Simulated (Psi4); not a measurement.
# TeOF2 (SMILES O=[Te](F)F): M06-2X/def2-SVPD (core potential), part 2 of 2

Psi4 1.11. Earlier steps stand in the parts before.

## 3. The doublet cation: a single-point energy at UM06-2X/def2-SVPD (core potential)

Input file calc.in:

```
memory 1600 mb

molecule system {
  1 2
  Te     0.22183495     0.00512116     1.37271595
  O      3.07072936    -0.05650281    -0.22578448
  F     -1.60027677     2.54931613    -0.59118192
  F     -1.69226864    -2.49793448    -0.55576845
  units bohr
  symmetry c1
}

set basis def2-SVPD
set reference uks
set puream true
set e_convergence 1e-09
set d_convergence 1e-08
set scf_type pk
set dft_radial_points 99
set dft_spherical_points 590
set maxiter 200

energy_value, wavefunction = energy("m06-2x", return_wfn=True)
```

Started as:

```console
$ psi4 calc.in calc.out -n 1
```

calc.out:

```text
Psi4 1.11 release

   => Loading Basis Set <=

    Name: DEF2-SVPD
    Role: ORBITAL
    Keyword: BASIS

    !!!  WARNING: ECP capability is in beta. Please check occupations closely.  !!!

         ---------------------------------------------------------
                                   SCF
                              UKS Reference
                        1 Threads,   1525 MiB Core
         ---------------------------------------------------------

  ==> Geometry <==

    Molecular point group: c1
    Full point group: C1

    Geometry (in Bohr), charge = 1, multiplicity = 2:

       Center              X                  Y                   Z               Mass
    ------------   -----------------  -----------------  -----------------  -----------------
         TE           0.138197858027     0.001109792515     0.541153008716   129.906222748000
         O            2.987092268027    -0.060514177485    -1.057347421284    15.994914619570
         F           -1.683913861973     2.545304762515    -1.422744861284    18.998403162730
         F           -1.775905731973    -2.501945847485    -1.387331391284    18.998403162730

  Running in c1 symmetry.

  Rotational constants: A =      0.16965  B =      0.15439  C =      0.11594 [cm^-1]
  Rotational constants: A =   5085.91302  B =   4628.49191  C =   3475.78367 [MHz]
  Nuclear repulsion =  218.598089581660133

  Charge       = 1
  Multiplicity = 2
  Electrons    = 49
  Nalpha       = 25
  Nbeta        = 24

  ==> Algorithm <==

  SCF Algorithm Type is PK.
  DIIS enabled.
  MOM disabled.
  Fractional occupation disabled.
  Guess Type is SAD.
  Energy threshold   = 1.00e-09
  Density threshold  = 1.00e-08
  Integral threshold = 1.00e-12

  ==> Primary Basis <==

  Basis Set: DEF2-SVPD
    Blend: DEF2-SVPD
    Number of shells: 40
    Number of basis functions: 104
    Number of Cartesian functions: 113
    Spherical Harmonics?: true
    Max angular momentum: 2

  Core potential: DEF2-SVPD
    Number of shells: 4
    Number of ECP primitives: 18
    Number of ECP core electrons: 28
    Max angular momentum: 3

  ==> DFT Potential <==

   => LibXC <=

    Version 7.1.2

   => Composite Functional: M06-2X <=

    Deriv               =              1
    GGA                 =           TRUE
    Meta                =           TRUE

    Exchange Hybrid     =           TRUE
    MP2 Hybrid          =          FALSE

   => Exchange Functionals <=

    1.0000   XC_HYB_MGGA_X_M06_2X

   => Exact (HF) Exchange <=

    0.5400               HF

   => Correlation Functionals <=

    1.0000   XC_MGGA_C_M06_2X

   => LibXC Density Thresholds  <==

    XC_MGGA_C_M06_2X:  1.00E-12
    XC_HYB_MGGA_X_M06_2X:  1.00E-15

   => Molecular Quadrature <=

    Radial Scheme          =       TREUTLER
    Pruning Scheme         =           NONE
    Nuclear Scheme         =       TREUTLER

    Blocking Scheme        =         OCTREE
    BS radius alpha        =              1
    Pruning alpha          =              1
    Radial Points          =             99
    Spherical Points       =            590
    Total Points           =         227771
    Total Blocks           =           1740
    Max Points             =            256
    Max Functions          =            102
    Weights Tolerance      =       1.00E-15

  ==> Integral Setup <==

  Using in-core PK algorithm.
   Calculation information:
      Number of atoms:                   4
      Number of AO shells:              40
      Number of primitives:             71
      Number of atomic orbitals:       113
      Number of basis functions:       104

      Integral cutoff                 1.00e-12
      Number of threads:                 1

  Performing in-core PK
  Using 29817060 doubles for integral storage.
  We computed 319120 shell quartets total.
  Whereas there are 336610 unique shell quartets.

  ==> DiskJK: Disk-Based J/K Matrices <==

    J tasked:                  Yes
    K tasked:                  Yes
    wK tasked:                  No
    Memory [MiB]:              892
    Schwarz Cutoff:          1E-12

  Cached 16.7% of DFT collocation blocks in 0.227 [GiB].

  Minimum eigenvalue in the overlap matrix is 2.2676475944E-03.
  Reciprocal condition number of the overlap matrix is 3.6477186224E-04.
    Using symmetric orthogonalization.

  ==> Pre-Iterations <==

  SCF Guess: Superposition of Atomic Densities via on-the-fly atomic UHF (no occupation information).

   -------------------------
    Irrep   Nso     Nmo
   -------------------------
     A        104     104
   -------------------------
    Total     104     104
   -------------------------

  ==> Iterations <==

                        Total Energy        Delta E     RMS |[F,P]|

   @UKS iter SAD:  -539.61440608327109   -5.39614e+02   0.00000e+00
   @UKS iter   1:  -541.79491300750817   -2.18051e+00   7.32010e-03 DIIS/ADIIS
   @UKS iter   2:  -540.97417315182156    8.20740e-01   1.44399e-02 DIIS/ADIIS
   @UKS iter   3:  -542.00713171308917   -1.03296e+00   2.96197e-03 DIIS/ADIIS
   @UKS iter   4:  -542.03933442154073   -3.22027e-02   1.74116e-03 DIIS/ADIIS
   @UKS iter   5:  -542.05325878760516   -1.39244e-02   5.73376e-04 DIIS/ADIIS
   @UKS iter   6:  -542.05749627448574   -4.23749e-03   4.26062e-04 DIIS/ADIIS
   @UKS iter   7:  -542.06198946659663   -4.49319e-03   2.45450e-04 DIIS/ADIIS
   @UKS iter   8:  -542.06519061865527   -3.20115e-03   1.45306e-04 DIIS/ADIIS
   @UKS iter   9:  -542.06641093986457   -1.22032e-03   1.04064e-04 DIIS/ADIIS
   @UKS iter  10:  -542.06691551093229   -5.04571e-04   7.44130e-05 DIIS
   @UKS iter  11:  -542.06726550359883   -3.49993e-04   3.57563e-05 DIIS
   @UKS iter  12:  -542.06739275681014   -1.27253e-04   2.41973e-05 DIIS
   @UKS iter  13:  -542.06741825164283   -2.54948e-05   2.50895e-05 DIIS
   @UKS iter  14:  -542.06742620829220   -7.95665e-06   4.09011e-06 DIIS
   @UKS iter  15:  -542.06742685479571   -6.46504e-07   2.41636e-06 DIIS
   @UKS iter  16:  -542.06742706605451   -2.11259e-07   6.36300e-07 DIIS
   @UKS iter  17:  -542.06742707958188   -1.35274e-08   3.05403e-07 DIIS
   @UKS iter  18:  -542.06742708171100   -2.12913e-09   1.42152e-07 DIIS
   @UKS iter  19:  -542.06742708215188   -4.40878e-10   6.27982e-08 DIIS
   @UKS iter  20:  -542.06742708229092   -1.39039e-10   3.57716e-08 DIIS
   @UKS iter  21:  -542.06742708237118   -8.02629e-11   2.88384e-08 DIIS
   @UKS iter  22:  -542.06742708242848   -5.72982e-11   2.93064e-08 DIIS
   @UKS iter  23:  -542.06742708249669   -6.82121e-11   2.45212e-08 DIIS
   @UKS iter  24:  -542.06742708267097   -1.74282e-10   1.93084e-08 DIIS
   @UKS iter  25:  -542.06742708285230   -1.81331e-10   1.09435e-08 DIIS
   @UKS iter  26:  -542.06742708287652   -2.42153e-11   7.17767e-09 DIIS
  Energy and wave function converged.

  ==> Post-Iterations <==

   Electrons on quadrature grid:
      Nalpha   =   24.9999951115 ; deviation = -4.889e-06
      Nbeta    =   23.9999945804 ; deviation = -5.420e-06
      Ntotal   =   48.9999896919 ; deviation = -1.031e-05

   @Spin Contamination Metric:   1.483544755E-02
   @S^2 Expected:                7.500000000E-01
   @S^2 Observed:                7.648354476E-01
   @S   Expected:                5.000000000E-01
   @S   Observed:                5.000000000E-01

    Orbital Energies [Eh]
    ---------------------

    Alpha Occupied:

       1A    -25.518985     2A    -25.518963     3A    -20.038708
       4A     -6.975240     5A     -5.078782     6A     -5.078316
       7A     -5.070939     8A     -2.207020     9A     -2.200131
      10A     -2.194649    11A     -2.193477    12A     -2.190413
      13A     -1.557731    14A     -1.528275    15A     -1.471910
      16A     -1.023005    17A     -0.869500    18A     -0.839928
      19A     -0.832667    20A     -0.786838    21A     -0.774729
      22A     -0.765108    23A     -0.754791    24A     -0.746025
      25A     -0.716403

    Alpha Virtual:

      26A     -0.334151    27A     -0.294121    28A     -0.233280
      29A     -0.155042    30A     -0.111563    31A     -0.104581
      32A     -0.100273    33A     -0.074712    34A     -0.059477
      35A     -0.053505    36A     -0.053196    37A     -0.043249
      38A      0.006257    39A      0.016192    40A      0.024218
      41A      0.058919    42A      0.059952    43A      0.065393
      44A      0.074606    45A      0.078369    46A      0.087574
      47A      0.119359    48A      0.166446    49A      0.178722
      50A      0.192203    51A      0.218273    52A      0.242376
      53A      0.244238    54A      0.288060    55A      0.289362
      56A      0.308269    57A      0.316337    58A      0.355388
      59A      0.398101    60A      0.416423    61A      0.421314
      62A      0.466228    63A      0.496207    64A      0.526339
      65A      0.564776    66A      0.574588    67A      0.576314
      68A      0.658964    69A      0.659997    70A      0.690830
      71A      0.706649    72A      0.749140    73A      0.753371
      74A      0.979958    75A      0.987457    76A      1.128919
      77A      1.238477    78A      1.269000    79A      1.287896
      80A      1.301948    81A      1.468788    82A      1.600113
      83A      1.650319    84A      1.656819    85A      1.756187
      86A      2.493085    87A      2.504898    88A      2.531595
      89A      2.571855    90A      2.692143    91A      3.138799
      92A      3.166346    93A      3.166401    94A      3.185750
      95A      3.191538    96A      3.205460    97A      3.210837
      98A      3.231295    99A      3.236147   100A      3.278141
     101A     19.247809   102A     19.518171   103A     20.292949
     104A     52.671429

    Beta Occupied:

       1A    -25.517105     2A    -25.517079     3A    -20.022575
       4A     -6.975054     5A     -5.078599     6A     -5.078465
       7A     -5.070684     8A     -2.205736     9A     -2.200307
      10A     -2.194337    11A     -2.193012    12A     -2.189632
      13A     -1.550302    14A     -1.522570    15A     -1.410124
      16A     -1.006826    17A     -0.824181    18A     -0.816952
      19A     -0.799908    20A     -0.763761    21A     -0.761638
      22A     -0.742155    23A     -0.731423    24A     -0.717551

    Beta Virtual:

      25A     -0.466164    26A     -0.329372    27A     -0.270862
      28A     -0.225669    29A     -0.153371    30A     -0.110662
      31A     -0.103631    32A     -0.097643    33A     -0.074685
      34A     -0.056116    35A     -0.052593    36A     -0.043919
      37A     -0.042569    38A      0.002000    39A      0.014982
      40A      0.024179    41A      0.059477    42A      0.061793
      43A      0.066392    44A      0.077032    45A      0.078088
      46A      0.088497    47A      0.119526    48A      0.166534
      49A      0.178656    50A      0.188362    51A      0.218539
      52A      0.239004    53A      0.241417    54A      0.287530
      55A      0.289960    56A      0.309683    57A      0.313882
      58A      0.354571    59A      0.395311    60A      0.412695
      61A      0.419008    62A      0.465522    63A      0.499593
      64A      0.526312    65A      0.565356    66A      0.578051
      67A      0.580919    68A      0.657590    69A      0.660993
      70A      0.690512    71A      0.706561    72A      0.753127
      73A      0.754452    74A      1.003310    75A      1.034029
      76A      1.148857    77A      1.239889    78A      1.271695
      79A      1.289528    80A      1.311768    81A      1.486619
      82A      1.603758    83A      1.657484    84A      1.658420
      85A      1.763755    86A      2.551037    87A      2.564835
      88A      2.579425    89A      2.597575    90A      2.724322
      91A      3.140373    92A      3.168623    93A      3.168931
      94A      3.188084    95A      3.195209    96A      3.208246
      97A      3.213609    98A      3.234896    99A      3.238491
     100A      3.281177   101A     19.246897   102A     19.517396
     103A     20.291780   104A     52.671585

    Final Occupation by Irrep:
              A
    DOCC [    24 ]
    SOCC [     1 ]
    NA   [    25 ]
    NB   [    24 ]

  @UKS Final Energy:  -542.06742708287652

   => Energetics <=

    Nuclear Repulsion Energy =            218.5980895816601333
    One-Electron Energy =               -1268.8113325929200528
    Two-Electron Energy =                 532.1179582614186074
    DFT Exchange-Correlation Energy =     -23.9721423330352401
    Empirical Dispersion Energy =           0.0000000000000000
    VV10 Nonlocal Energy =                  0.0000000000000000
    Total Energy =                       -542.0674270828765202

  UHF NO Occupations:
  HONO-2 :   23  A 1.9988241
  HONO-1 :   24  A 1.9947747
  HONO-0 :   25  A 1.0000000
  LUNO+0 :   26  A 0.0052253
  LUNO+1 :   27  A 0.0011759
  LUNO+2 :   28  A 0.0004897
  LUNO+3 :   29  A 0.0002788

Computation Completed

Properties will be evaluated at   0.000000,   0.000000,   0.000000 [a0]

Properties computed using the SCF density matrix

 Multipole Moments:

 ------------------------------------------------------------------------------------
     Multipole            Electronic (a.u.)      Nuclear  (a.u.)        Total (a.u.)
 ------------------------------------------------------------------------------------

 L = 1.  Multiply by 2.5417464519 to convert [e a0] to [Debye]
 Dipole X            :          4.5925958           -3.9248896            0.6677062
 Dipole Y            :          0.0644365           -0.0672482           -0.0028117
 Dipole Z            :         22.1564805          -20.7617934            1.3946870
 Magnitude           :                                                    1.5462831

 ------------------------------------------------------------------------------------

	total time  =         44 seconds =       0.73 minutes

    Psi4 run time: 0:00:43.66
```

Wall time 44 s (1 thread of Intel Xeon 6975P-C (Granite Rapids), shared host); peak memory 0.68 GiB.

## 4. Outcome

The summary covers parts 1 to 2.

Level: M06-2X/def2-SVPD (core potential).

| quantity | value |
| --- | --- |
| singlet TeOF2: total energy | -542.50557 Eh |
| singlet TeOF2: dipole moment | 4.83 D |
| singlet TeOF2: HOMO energy | -11.12 eV |
| singlet TeOF2: LUMO energy | -2.37 eV |
| singlet TeOF2: HOMO–LUMO gap | 8.74 eV |
| singlet TeOF2: largest force on an atom | 3.365 eV/Å |
| doublet cation: total energy | -542.06743 Eh |
| doublet cation: HOMO energy (highest over α and β) | -19.49 eV |
| doublet cation: LUMO energy (lowest over α and β) | -12.68 eV |
| doublet cation: ⟨S²⟩ | 0.765 |
| vertical ionisation energy (to the doublet cation) | 11.922 eV |

Removing an electron at fixed nuclei costs 11.92 eV (1150 kJ/mol). The largest force (singlet TeOF2) is 3.37 eV/Å: the shape isn't a stationary point for this species at this level. −ε(HOMO) before ionisation, 11.12 eV, is 0.80 eV below this ionisation energy. Mulliken charges (singlet TeOF2) run from -0.94 on O2 to +2.16 on Te1; in a basis this large or diffuse they mean little.
